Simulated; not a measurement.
# BiSbS: the cost of one run

Program: an electronic-structure code. Level of theory: DFT PBE, scalar-relativistic, plane waves, PAW. These are calculated values, not measurements.

**1. The structure to begin with**

The structure is tetragonal, space group P4/nmm (No. 129). The conventional cell has a = 4.416 Å, b = 4.416 Å, c = 7.380 Å, α = 90.00°, β = 90.00°, γ = 90.00°. Sb (site symmetry 4mm) has 4 Bi at 2.57 Å and 5 S at 3.37 to 3.41 Å in its first shell of neighbours. Around Bi (site symmetry -4m2) lie 4 Sb at 2.57 Å and 4 Bi at 3.12 Å and 4 S at 3.48 Å. S (site symmetry 4mm) is surrounded by 5 Sb at 3.37 to 3.41 Å and 4 Bi at 3.48 Å.

Coordinates:

```xyz
6
Lattice="4.4162 0.0000 0.0000 0.0000 4.4162 0.0000 0.0000 0.0000 7.3796" Properties=species:S:1:pos:R:3 pbc="T T T"
Sb    0.0000    2.2081    1.3136
Sb    2.2081    0.0000    6.0660
Bi    0.0000    0.0000    0.0000
Bi    2.2081    2.2081    0.0000
S     0.0000    2.2081    4.6860
S     2.2081    0.0000    2.6935
```

Recipe of the guess: species swapped into a database cell of LaClO (P4/nmm, No. 129), with Sb on the La sites, S on the Cl sites and Bi on the O sites. The dimensions are guesses.

**2. The guess as it stands, on a coarse mesh**

The input, input.yaml:

```yaml
crystal:
  lattice:
    - [4.41616921, 0.0, 0.0]
    - [0.0, 4.41616921, 0.0]
    - [0.0, 0.0, 7.37958061]
  atoms:
    - { symbol: Sb, position: [0.0, 0.5, 0.178] }
    - { symbol: Sb, position: [0.5, 0.0, 0.822] }
    - { symbol: Bi, position: [0.0, 0.0, 0.0] }
    - { symbol: Bi, position: [0.5, 0.5, 0.0] }
    - { symbol: S, position: [0.0, 0.5, 0.63499999] }
    - { symbol: S, position: [0.5, 0.0, 0.36500001] }
basis:
  ecutwfc: 420
kpoints:
  mp_grid: { grid: [4, 4, 4] }
hamiltonian:
  xc: pbe
scf:
  occupations: { method: gaussian, width: 0.1 }
  lower_state_search: "off"
output:
  forces: true
  stress: true
  eigenvalues: true
```

Command:

```bash
$ dft run input.yaml --threads 1 --pin off --max-ram 2560MiB --backend cpu --events-out ev --progress --plain --runs-dir out
```

**Question.** How long does this run take on 1 thread of Intel Xeon at 2.50GHz (Skylake/Cascade Lake), shared host, and how much memory does it need?

About 12 s, with a peak of 0.45 GiB.
